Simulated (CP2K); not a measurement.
**CH6BClSi2 (SMILES ClC1B[SiH2][SiH2]1) at GFN1-xTB**

Aim: the energy difference between two shapes of CH6BClSi2 at GFN1-xTB, from 2 runs. 

Program for the calculation: CP2K 2026.2.

2 further runs of the same task are left out: 1 that didn't finish, 1 set aside as unsound or not needed.

### Step 1. The structure to begin with

CH6BClSi2 has 11 atoms, charge 0, and is taken as a singlet. SMILES: `ClC1B[SiH2][SiH2]1`. The shape comes from a force field and isn't a relaxed structure.

Bond lengths: Cl1–C2 1.719 Å, C2–B3 1.606 Å, B3–Si4 1.930 Å, C2–Si5 1.873 Å, Si4–Si5 2.183 Å, C2–H6 1.122 Å, B3–H7 1.224 Å, Si4–H8 1.439 Å, Si4–H9 1.543 Å, Si5–H10 1.435 Å, Si5–H11 1.481 Å. Some angles: Cl1–C2–B3 108.6°, Cl1–C2–Si5 111.1°, B3–C2–Si5 105.4°, C2–B3–Si4 92.2°, B3–Si4–Si5 84.5°, C2–Si5–Si4 77.8°, Cl1–C2–H6 109.9°, B3–C2–H6 111.3°, Si5–C2–H6 110.5°, C2–B3–H7 134.7°.

### Step 2. Energy and forces at GFN1-xTB

molecule.inp

```
&GLOBAL
 PROJECT_NAME molecule
 RUN_TYPE ENERGY_FORCE
 PRINT_LEVEL MEDIUM
&END

&FORCE_EVAL
 METHOD Quickstep
 &DFT
  &QS
   METHOD XTB
   EPS_DEFAULT 1.0E-10
   &XTB
    GFN_TYPE 1
    CHECK_ATOMIC_CHARGES F
   &END
  &END
  &POISSON
   PERIODIC NONE
   POISSON_SOLVER ANALYTIC
  &END
  &SCF
   SCF_GUESS ATOMIC
   EPS_SCF 1.0E-07
   MAX_SCF 50
   &OT
    MINIMIZER DIIS
    PRECONDITIONER FULL_ALL
   &END
   &OUTER_SCF
    EPS_SCF 1.0E-07
    MAX_SCF 10
   &END
  &END
  &PRINT
   &MOMENTS
    PERIODIC F
    REFERENCE COM
    MAX_MOMENT 1
   &END
   &MO_CUBES
    NLUMO 5
    NHOMO -1
    WRITE_CUBE F
   &END
   &HIRSHFELD OFF
   &END
  &END
 &END
 &SUBSYS
  &CELL
   ABC 11.4 12.4 12.6
   PERIODIC NONE
  &END
  &COORD
   UNIT bohr
   Cl    -2.2047435     4.1721373     0.7921732
   C      0.1657290     2.1707284    -0.1681856
   B      1.2419280     0.7095922     2.2640809
   Si     0.4743213    -2.5511303     0.8216529
   Si    -1.0867815    -0.3584810    -2.3039541
   H      1.6922497     3.2760292    -1.1395049
   H      2.3583782     1.3505873     4.1849875
   H      2.6153810    -4.0870997     0.1483435
   H     -1.6525655    -3.7958929     2.3785983
   H      0.4040234    -0.6370267    -4.5521613
   H     -3.8843320    -0.3567803    -2.3871020
  &END
  &TOPOLOGY
   &CENTER_COORDINATES
   &END
  &END
 &END
 &PRINT
  &FORCES ON
  &END
 &END
&END
```

On the command line:

```sh
$ OMP_NUM_THREADS=1 cp2k.psmp molecule.inp > molecule.out
```

Standard output:

```text
CP2K| version string:                                       CP2K version 2026.2
[...]
 GLOBAL| Method name                                                        CP2K
[...]
 GLOBAL| Run type                                                   ENERGY_FORCE
[...]
                             - Atoms:                                         11
[...]
                             - Spherical basis functions:                     47
[...]
 Number of electrons:                                                         28
[...]
     1 OT DIIS     0.15E+00    0.0     0.02065174       -14.5682175533 -1.46E+01
[...]
    11 OT DIIS     0.15E+00    0.0     0.00000006       -14.5839490499 -3.44E-12
  *** SCF run converged in    11 steps ***
[...]
 TB_DIPOLE| Moment [Debye]          0.80423311      -0.24437763      -0.53577182
 TB_DIPOLE| Derivative [a.u.]       0.00000000       0.00000000       0.00000000
[...]
 ENERGY| Total FORCE_EVAL ( QS ) energy [hartree]            -14.583949049870116
 FORCES| Atomic forces [hartree/bohr]
 FORCES|   Atom     x               y               z               |f|
 FORCES|      1 -3.28879452E-02  3.19814869E-02  1.23063894E-02   4.74961016E-02
 FORCES|      2  4.56864236E-02  2.41136824E-02 -9.49221526E-03   5.25244812E-02
 FORCES|      3  2.28243874E-02 -1.88964793E-03  1.95545059E-02   3.01148158E-02
 FORCES|      4 -1.22598737E-02 -6.16307708E-02  3.59042111E-02   7.23724311E-02
 FORCES|      5 -3.59988067E-02 -7.36733310E-03 -3.19958079E-02   4.87229248E-02
 FORCES|      6 -6.00603491E-03  8.07031724E-04  1.00202291E-02   1.17101984E-02
 FORCES|      7 -1.06323719E-02  1.40621668E-02 -1.23637177E-02   2.15326120E-02
 FORCES|      8  4.99047737E-03 -1.28012667E-02  8.12230998E-03   1.59608650E-02
 FORCES|      9  2.04433158E-02 -1.16789353E-03 -7.19561816E-03   2.17041484E-02
 FORCES|     10 -4.17049152E-03  7.26946215E-03 -1.45740175E-02   1.68119025E-02
 FORCES|     11  8.01091978E-03  6.62308211E-03 -1.02862690E-02   1.46235215E-02
 FORCES| Sum    -1.19695920E-16 -5.29090660E-17  2.67147415E-16
 FORCES| Total atomic force                                       2.97479788E-16
[...]
```

Run time: 1.3 s. Hardware: 1 thread of Intel Xeon Platinum 8375C at 2.90GHz (Ice Lake), shared host; peak memory 0.2 GiB.

### Step 3. The distorted shape, same level

job.inp

```
&GLOBAL
    PROJECT_NAME job
    RUN_TYPE ENERGY_FORCE
    PRINT_LEVEL MEDIUM
&END GLOBAL

&FORCE_EVAL
    METHOD QUICKSTEP
    &DFT
        &QS
            METHOD XTB
            EPS_DEFAULT 1.0E-10
            &XTB
                GFN_TYPE 1
                CHECK_ATOMIC_CHARGES F
            &END XTB
        &END QS
        ! no periodic images
        &POISSON
            PERIODIC NONE
            POISSON_SOLVER ANALYTIC
        &END POISSON
        &SCF
            SCF_GUESS ATOMIC
            EPS_SCF 1.0E-07
            MAX_SCF 50
            &OT
                MINIMIZER DIIS
                PRECONDITIONER FULL_ALL
            &END OT
            &OUTER_SCF
                EPS_SCF 1.0E-07
                MAX_SCF 10
            &END OUTER_SCF
        &END SCF
        &PRINT
            &MOMENTS
                PERIODIC F
                REFERENCE COM
                MAX_MOMENT 1
            &END MOMENTS
            &MO_CUBES
                NLUMO 5
                NHOMO -1
                WRITE_CUBE F
            &END MO_CUBES
            &HIRSHFELD OFF
            &END HIRSHFELD
        &END PRINT
    &END DFT
    &SUBSYS
        ! box in angstrom
        &CELL
            ABC 11.4 12.3 12.6
            PERIODIC NONE
        &END CELL
        &COORD
            UNIT bohr
            Cl    -2.2048380     4.0735843     0.7748142
            C      0.2568176     2.3423382    -0.1250564
            B      1.2637166     0.7825507     2.2780082
            Si     0.4861887    -2.3202360     0.8712034
            Si    -1.1300751    -0.2755485    -2.1708059
            H      1.6795602     3.1870855    -0.8880125
            H      2.3930377     1.4428739     4.0309049
            H      2.7090811    -4.0710861     0.1004314
            H     -1.7161510    -3.8219012     2.2984966
            H      0.2565360    -0.7876019    -4.6790148
            H     -3.7917147    -0.3447144    -2.3914087
        &END COORD
        &TOPOLOGY
            &CENTER_COORDINATES
            &END CENTER_COORDINATES
        &END TOPOLOGY
    &END SUBSYS
    &PRINT
        &FORCES ON
        &END FORCES
    &END PRINT
&END FORCE_EVAL
```

On the command line:

```sh
$ OMP_NUM_THREADS=1 cp2k.psmp -i job.inp > job.out 2>&1
```

Standard output:

```text
CP2K| version string:                                       CP2K version 2026.2
[...]
 GLOBAL| Method name                                                        CP2K
[...]
 GLOBAL| Run type                                                   ENERGY_FORCE
[...]
                             - Atoms:                                         11
[...]
                             - Spherical basis functions:                     47
[...]
 Number of electrons:                                                         28
[...]
     1 OT DIIS     0.15E+00    0.0     0.02008429       -14.5291925467 -1.45E+01
[...]
    12 OT DIIS     0.15E+00    0.0     0.00000005       -14.5441399050 -2.65E-12
  *** SCF run converged in    12 steps ***
[...]
 TB_DIPOLE| Moment [Debye]          0.58894066       0.36732108      -0.09643598
 TB_DIPOLE| Derivative [a.u.]       0.00000000       0.00000000       0.00000000
[...]
 ENERGY| Total FORCE_EVAL ( QS ) energy [hartree]            -14.544139904992067
 FORCES| Atomic forces [hartree/bohr]
 FORCES|   Atom     x               y               z               |f|
 FORCES|      1 -6.07164549E-02  5.06204468E-02  2.31410786E-02   8.23676335E-02
 FORCES|      2 -2.33574146E-02 -7.35496660E-02  2.30941787E-02   8.05509979E-02
 FORCES|      3  1.80341899E-02  2.21709537E-02  2.06493221E-02   3.52587251E-02
 FORCES|      4  4.23684641E-03 -1.37512912E-01  4.27918414E-02   1.44079469E-01
 FORCES|      5 -1.36236740E-02  9.08210896E-03 -8.24208332E-02   8.40314402E-02
 FORCES|      6  9.00648793E-02  7.39403647E-02 -4.76704710E-02   1.25902080E-01
 FORCES|      7  3.93891221E-03  2.10510952E-02  1.17317327E-02   2.44191971E-02
 FORCES|      8 -1.67389172E-02  7.64411728E-03  1.51685778E-02   2.38476336E-02
 FORCES|      9  2.83746967E-02  5.76836462E-03 -7.72250653E-03   2.99672246E-02
 FORCES|     10 -1.52335579E-02  1.20105479E-02  1.09051850E-02   2.22539347E-02
 FORCES|     11 -1.49795059E-02  8.77457867E-03 -9.66810561E-03   1.98708604E-02
 FORCES| Sum     1.31838984E-16  5.20417043E-17 -4.16333634E-16
 FORCES| Total atomic force                                       4.39799445E-16
[...]
```

Wall time 1.2 s (1 thread of Intel Xeon Platinum 8375C at 2.90GHz (Ice Lake), shared host); peak memory 0.2 GiB.

### Step 4. Results

Level: GFN1-xTB.

| quantity | value |
| --- | --- |
| first shape: total energy | -14.58395 Eh |
| first shape: dipole moment (from atomic charges alone) | 1.00 D |
| first shape: HOMO energy | -10.82 eV |
| first shape: dispersion energy | -13.29 kJ/mol |
| first shape: largest force on an atom | 3.722 eV/Å |
| distorted shape: total energy | -14.54414 Eh |
| distorted shape: dipole moment (from atomic charges alone) | 0.70 D |
| distorted shape: HOMO energy | -10.63 eV |
| distorted shape: dispersion energy | -13.35 kJ/mol |
| distorted shape: largest force on an atom | 7.409 eV/Å |
| energy change with the atoms displaced | 1.083 eV |

What this shows: With the atoms displaced the energy rises by 1.08 eV (105 kJ/mol). The first shape isn't relaxed at this level, so the change isn't measured from a minimum. The largest force (first shape) is 3.72 eV/Å: the shape isn't a stationary point for this species at this level. The dipole (first shape) comes from point charges on the atoms alone, without atomic dipoles, so it is partial. The dipole (distorted shape) comes from point charges on the atoms alone, without atomic dipoles, so it is partial.
